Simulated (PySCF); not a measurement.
# CoF6 (-3): ligand-field states, spin distribution, part 2 of 2

PySCF 2.14.0. Atoms count from 0. Earlier steps stand in the parts before.

## 8. Ligand-field states: state-averaged CASSCF (basis x2c-TZVPall) in water

The job: settings as JSON, then the geometry in Å.

```
{"job": {"kind": "lf", "basis": "x2c-TZVPall", "nevpt": true, "solvent": "water"}, "charge": -3, "metal": "Co", "open_shell": "d6"}
Co     0.000000     0.000000     0.000000
F      0.000000     0.000000     1.935830
F     -0.000000    -0.000000    -1.935830
F      1.935830    -0.000000    -0.000000
F     -1.935830     0.000000     0.000000
F      0.000000     1.935830    -0.000000
F     -0.000000    -1.935830     0.000000
```

With the program's defaults for keys left out, this is: state-averaged CASSCF of the metal d shell, SC-NEVPT2 on the averaged canonical orbitals, state-interaction spin-orbit coupling.

Log:

```text
basis functions 234, electrons 84, active (6e, 5o)
stage 1: DIIS on the effective Fock matrix, level shift 0.30
cycle   1  E = -1980.9958919415  dE = -1.981e+03  max|g| = 4.273e+00
cycle   2  E = -1987.6750869791  dE = -6.679e+00  max|g| = 1.989e+00
cycle   3  E = -1989.3016036743  dE = -1.627e+00  max|g| = 1.136e+00
cycle   4  E = -1989.5993869514  dE = -2.978e-01  max|g| = 2.043e-01
cycle   5  E = -1989.6507203764  dE = -5.133e-02  max|g| = 1.355e-01
cycle   6  E = -1989.6432766531  dE =  7.444e-03  max|g| = 9.216e-02
cycle   7  E = -1989.6667829765  dE = -2.351e-02  max|g| = 2.626e-02
cycle   8  E = -1989.6403195189  dE =  2.646e-02  max|g| = 1.104e-01
cycle   9  E = -1989.4656247708  dE =  1.747e-01  max|g| = 3.375e-01
cycle  10  E = -1989.0028608608  dE =  4.628e-01  max|g| = 6.019e-01
cycle  11  E = -1987.7581138876  dE =  1.245e+00  max|g| = 1.050e+00
cycle  12  E = -1986.8858271295  dE =  8.723e-01  max|g| = 1.461e+00
cycle  13  E = -1986.3774142429  dE =  5.084e-01  max|g| = 1.552e+00
cycle  14  E = -1985.7543601160  dE =  6.231e-01  max|g| = 1.963e+00
cycle  15  E = -1985.1977184977  dE =  5.566e-01  max|g| = 2.118e+00
stage 2: quasi-Newton rotations from the point of smallest gradient
cycle  17  E = -1989.6679399278  dE = -1.157e-03  max|g| = 1.120e-02
cycle  18  E = -1989.6680332855  dE = -9.336e-05  max|g| = 9.371e-03
cycle  19  E = -1989.6680800415  dE = -4.676e-05  max|g| = 6.617e-04
cycle  20  E = -1989.6680804538  dE = -4.123e-07  max|g| = 1.900e-04
cycle  21  E = -1989.6680805105  dE = -5.672e-08  max|g| = 7.478e-05
cycle  22  E = -1989.6680805159  dE = -5.365e-09  max|g| = 2.234e-05
cycle  23  E = -1989.6680805162  dE = -3.358e-10  max|g| = 4.614e-06
converged average energy = -1989.6680805162

 mult deg   label        CASSCF/cm-1   NEVPT2/cm-1
   5   3   5T2g                0.0           0.0
   1   1   1A1g            18880.7        9100.2
   3   3   3T1g            16150.9       10448.8
   5   2   5Eg              9457.5       13067.4
   3   3   3T2g            20408.7       16232.3
   1   3   1T1g            26759.4       21075.4
   3   3   3T1g            24511.2       22680.0
   3   3   3T2g            26968.6       24500.8
   3   3   3T1g            28863.7       26437.1
   3   2   3Eg             28737.9       28021.1
   1   3   1T2g            33876.2       31046.4
   3   3   3T2g            33795.3       32036.9
   3   1   3A2g            34687.5       34248.5
   1   2   1Eg             36931.4       34467.6
   1   3   1T2g            39756.0       35705.1
   1   1   1A1g            38336.0       36063.3
   3   2   3Eg             35834.0       36810.4
   3   3   3T1g            35775.5       37294.0
   3   3   3T2g            41319.5       39647.7
   1   3   1T1g            41658.2       40567.2
   3   1   3A1g            39851.9       41200.5
   1   1   1A2g            42062.9       42047.7
   1   3   1T2g            47004.8       44769.3
   3   3   3T1g            43397.6       45248.3
   3   2   3Eg             46839.5       46219.8
   1   3   1T2g            48748.6       46619.1
   1   2   1Eg             46920.1       47685.4
   1   1   1A2g            57170.3       52948.1
   1   1   1A1g            52735.6       53018.0
   1   2   1Eg             56647.1       53099.1
   1   3   1T1g            59813.9       56306.6
   3   3   3T1g            66082.9       59426.8
   1   3   1T2g            61578.8       60511.4
   3   1   3A2g            67249.4       60962.8
   1   3   1T2g            71683.5       63861.8
   3   3   3T2g            69855.1       64967.1
   3   3   3T1g            73314.1       68699.5
   1   3   1T1g            80527.3       75261.1
   1   2   1Eg             80409.9       76312.4
   1   1   1A1g            83479.2       78528.0
   1   2   1Eg             98805.3       86652.9
   1   3   1T2g           105476.3       96125.3
   1   1   1A1g           132585.4      117840.2

spin-orbit levels / cm-1
      0.00  x3  5T2g 1.00
    253.23  x2  5T2g 1.00
    275.11  x3  5T2g 1.00
    617.84  x1  5T2g 0.99
    664.00  x3  5T2g 0.99
    694.92  x3  5T2g 1.00
   8961.18  x1  1A1g 0.80 3T1g 0.20
  10633.40  x2  3T1g 0.99
  10670.47  x3  3T1g 0.99
  11164.37  x3  3T1g 0.99
  11948.15  x1  3T1g 0.79 1A1g 0.20
  13482.04  x2  5Eg 0.99
  13483.17  x3  5Eg 0.99
  13484.25  x3  5Eg 0.99
  13485.50  x1  5Eg 0.99
  13486.15  x1  5Eg 0.99
  16492.22  x3  3T2g 0.97
  16611.16  x2  3T2g 0.99
  16763.00  x3  3T2g 0.99
  16824.20  x1  3T2g 0.99
  21330.72  x3  1T1g 0.85 3T1g 0.13
  22998.77  x2  3T1g 0.92 3T2g 0.08
  23089.89  x3  3T1g 0.98
  23185.21  x1  3T1g 1.00
  23347.15  x3  3T1g 0.82 1T1g 0.12 3T2g 0.06
  24811.94  x3  3T2g 0.93 3T1g 0.04
  24870.41  x2  3T2g 0.91 3T1g 0.08
```

Wall time 23 s (1 thread of Arm Neoverse V1, shared host); peak memory 0.75 GiB.

In short:

| quantity | value |
| --- | --- |
| spin-orbit constant ζ | 557 cm⁻¹ |

Powder susceptibility:

| T (K) | χT (cm³ K/mol) | μ(eff) |
| --- | --- | --- |
| 2 | 3.127 | 5.00 |
| 20 | 3.287 | 5.13 |
| 100 | 3.912 | 5.59 |
| 300 | 4.130 | 5.75 |

## 9. Ligand-field states: state-averaged CASSCF (avg hs) in water

The job, as its differences from that of step 8:

```diff
@@ -1,2 +1,2 @@
-{"job": {"kind": "lf", "basis": "x2c-TZVPall", "nevpt": true, "solvent": "water"}, "charge": -3, "metal": "Co", "open_shell": "d6"}
+{"job": {"kind": "lf", "basis": {"metal": "x2c-TZVPall", "ligand": "x2c-SVPall"}, "nevpt": true, "solvent": "water", "avg": "hs"}, "charge": -3, "metal": "Co", "open_shell": "d6"}
 Co     0.000000     0.000000     0.000000
```

Level: state-averaged CASSCF of the metal d shell, SC-NEVPT2 on the averaged canonical orbitals, state-interaction spin-orbit coupling.

Log:

```text
basis functions 132, electrons 84, active (6e, 5o)
stage 1: DIIS on the effective Fock matrix, level shift 0.30
cycle   1  E = -1980.8367538607  dE = -1.981e+03  max|g| = 4.378e+00
cycle   2  E = -1987.3341714965  dE = -6.497e+00  max|g| = 1.980e+00
cycle   3  E = -1988.8154498883  dE = -1.481e+00  max|g| = 9.419e-01
cycle   4  E = -1989.0297660769  dE = -2.143e-01  max|g| = 1.039e-01
cycle   5  E = -1989.0194366708  dE =  1.033e-02  max|g| = 1.284e-01
cycle   6  E = -1989.0014256861  dE =  1.801e-02  max|g| = 1.472e-01
cycle   7  E = -1989.0113644323  dE = -9.939e-03  max|g| = 1.666e-01
cycle   8  E = -1988.9346092648  dE =  7.676e-02  max|g| = 2.556e-01
cycle   9  E = -1988.5514419428  dE =  3.832e-01  max|g| = 5.628e-01
cycle  10  E = -1987.5227917254  dE =  1.029e+00  max|g| = 1.019e+00
cycle  11  E = -1986.1893359974  dE =  1.333e+00  max|g| = 1.808e+00
cycle  12  E = -1985.7965805132  dE =  3.928e-01  max|g| = 1.846e+00
cycle  13  E = -1985.9728529864  dE = -1.763e-01  max|g| = 1.545e+00
cycle  14  E = -1986.2348857779  dE = -2.620e-01  max|g| = 1.424e+00
cycle  15  E = -1986.0801243218  dE =  1.548e-01  max|g| = 1.406e+00
stage 2: quasi-Newton rotations from the point of smallest gradient
cycle  17  E = -1989.0636382286  dE = -3.387e-02  max|g| = 7.479e-02
cycle  18  E = -1989.0685337109  dE = -4.895e-03  max|g| = 6.799e-02
cycle  19  E = -1989.0702036774  dE = -1.670e-03  max|g| = 3.970e-03
cycle  20  E = -1989.0702208144  dE = -1.714e-05  max|g| = 1.206e-03
cycle  21  E = -1989.0702219164  dE = -1.102e-06  max|g| = 4.689e-04
cycle  22  E = -1989.0702220466  dE = -1.302e-07  max|g| = 5.555e-05
cycle  23  E = -1989.0702220512  dE = -4.668e-09  max|g| = 1.236e-05
cycle  24  E = -1989.0702220516  dE = -3.888e-10  max|g| = 4.324e-06
converged average energy = -1989.0702220516

 mult deg   label        CASSCF/cm-1   NEVPT2/cm-1
   5   3   5T2g                0.0           0.0
   1   1   1A1g            19894.4       11223.8
   3   3   3T1g            16969.4       11600.8
   5   2   5Eg              9768.9       12630.4
   3   3   3T2g            21299.8       17205.6
   1   3   1T1g            27955.4       22482.4
   3   3   3T1g            25444.4       23245.6
   3   3   3T2g            28017.4       25146.0
   3   3   3T1g            29831.1       26789.8
   3   2   3Eg             29569.1       28281.4
   1   3   1T2g            35188.6       31987.1
   3   3   3T2g            34865.8       32474.5
   3   1   3A2g            35618.5       34233.8
   1   2   1Eg             38253.6       35215.3
   1   3   1T2g            41202.5       36630.8
   1   1   1A1g            39634.7       36767.6
   3   2   3Eg             37042.8       36924.9
   3   3   3T1g            36738.4       37157.2
   3   3   3T2g            42618.2       39858.2
   1   3   1T1g            43004.3       41068.1
   3   1   3A1g            40938.7       41104.9
   1   1   1A2g            43392.9       42471.9
   3   3   3T1g            44516.5       45064.4
   1   3   1T2g            48498.9       45473.5
   3   2   3Eg             48259.5       46341.1
   1   3   1T2g            50260.2       46787.5
   1   2   1Eg             48305.2       47852.3
   1   1   1A1g            54308.9       53136.1
   1   2   1Eg             58212.6       53389.4
   1   1   1A2g            58975.4       53516.8
   1   3   1T1g            61681.4       56759.5
   3   3   3T1g            68419.4       60311.2
   1   3   1T2g            63245.5       60477.7
   3   1   3A2g            69113.2       61654.0
   1   3   1T2g            74188.6       65074.9
   3   3   3T2g            71904.5       65496.4
   3   3   3T1g            75395.3       69099.0
   1   3   1T1g            82912.6       75892.0
   1   2   1Eg             82723.1       76641.2
   1   1   1A1g            85707.4       79077.1
   1   2   1Eg            102016.6       88373.9
   1   3   1T2g           108692.2       97230.2
   1   1   1A1g           136674.9      119520.8

spin-orbit levels / cm-1
      0.00  x3  5T2g 1.00
    258.45  x2  5T2g 1.00
    280.54  x3  5T2g 1.00
    631.16  x1  5T2g 0.99
    677.97  x3  5T2g 0.99
    709.62  x3  5T2g 1.00
  10804.41  x1  1A1g 0.66 3T1g 0.34
  11785.59  x2  3T1g 0.99
  11823.91  x3  3T1g 0.99
  12322.88  x3  3T1g 0.99
  13058.88  x2  5Eg 0.99
  13060.17  x3  5Eg 0.99
  13060.21  x3  5Eg 0.99
  13061.30  x1  5Eg 1.00
  13061.38  x1  5Eg 0.99
  13392.60  x1  3T1g 0.65 1A1g 0.34
  17474.57  x3  3T2g 0.98
  17592.10  x2  3T2g 0.99
  17736.51  x3  3T2g 0.99
  17793.05  x1  3T2g 0.99
  22560.39  x3  1T1g 0.70 3T1g 0.28
  23565.39  x2  3T1g 0.92 3T2g 0.08
  23658.51  x3  3T1g 0.98
  23760.15  x1  3T1g 1.00
  24081.87  x3  3T1g 0.66 1T1g 0.26 3T2g 0.08
  25473.13  x3  3T2g 0.91 3T1g 0.05
  25520.26  x2  3T2g 0.92 3T1g 0.08
```

Run time: 9.7 s. Hardware: 1 thread of Arm Neoverse V1, shared host; peak memory 0.44 GiB.

From this job:

| quantity | value |
| --- | --- |
| spin-orbit constant ζ | 571 cm⁻¹ |

Powder susceptibility:

| T (K) | χT (cm³ K/mol) | μ(eff) |
| --- | --- | --- |
| 2 | 3.136 | 5.01 |
| 20 | 3.294 | 5.13 |
| 100 | 3.914 | 5.59 |
| 300 | 4.150 | 5.76 |

## 10. Ligand field across the series

From the NEVPT2 states (cm⁻¹; the spread is that of the fitted one-electron ligand-field levels):

| step | setting | ground state | next state | orbital spread | Racah B | ζ | μ(eff), 300 K |
| --- | --- | --- | --- | --- | --- | --- | --- |
| 3 | as given | 5T2g | 1A1g at 8476 | 12391 | 1136 | 558 | 5.75 |
| 8 | basis x2c-TZVPall | 5T2g | 1A1g at 9100 | 12033 | 1126 | 557 | 5.75 |
| 9 | avg hs | 5T2g | 1A1g at 11224 | 11603 | 1137 | 571 | 5.76 |

## 11. Results

What follows sums up all 2 parts.

| quantity | value |
| --- | --- |
| rotational constants (main isotopes) | 1.79, 1.79, 1.74 GHz |
| spin-orbit constant ζ (step 3, state-averaged CASSCF in water) | 558 cm⁻¹ |
| ground multiplicity, μ(eff) at 300 K (step 3, 6 donors at 1.94 Å) | 5, 5.75 μB |
| ground multiplicity, μ(eff) at 300 K (step 8, 6 donors at 1.94 Å) | 5, 5.75 μB |
| ground multiplicity, μ(eff) at 300 K (step 9, 6 donors at 1.94 Å) | 5, 5.76 μB |

**Reading.** Over 7 steps the energy fell by 0.056 eV; of the close pairs, Co0–F1 changed most, 1.899 to 1.955 Å. The next job takes another geometry, as its input shows. In step 3, χT goes from 3.13 at 2 K to 4.13 cm³ K/mol at 300 K, as higher levels fill or mix in. The spread of the ligand-field levels runs from 11603 cm⁻¹ (avg hs) to 12391 cm⁻¹ (as given); μ(eff) at 300 K: 5.75 to 5.76 μB.
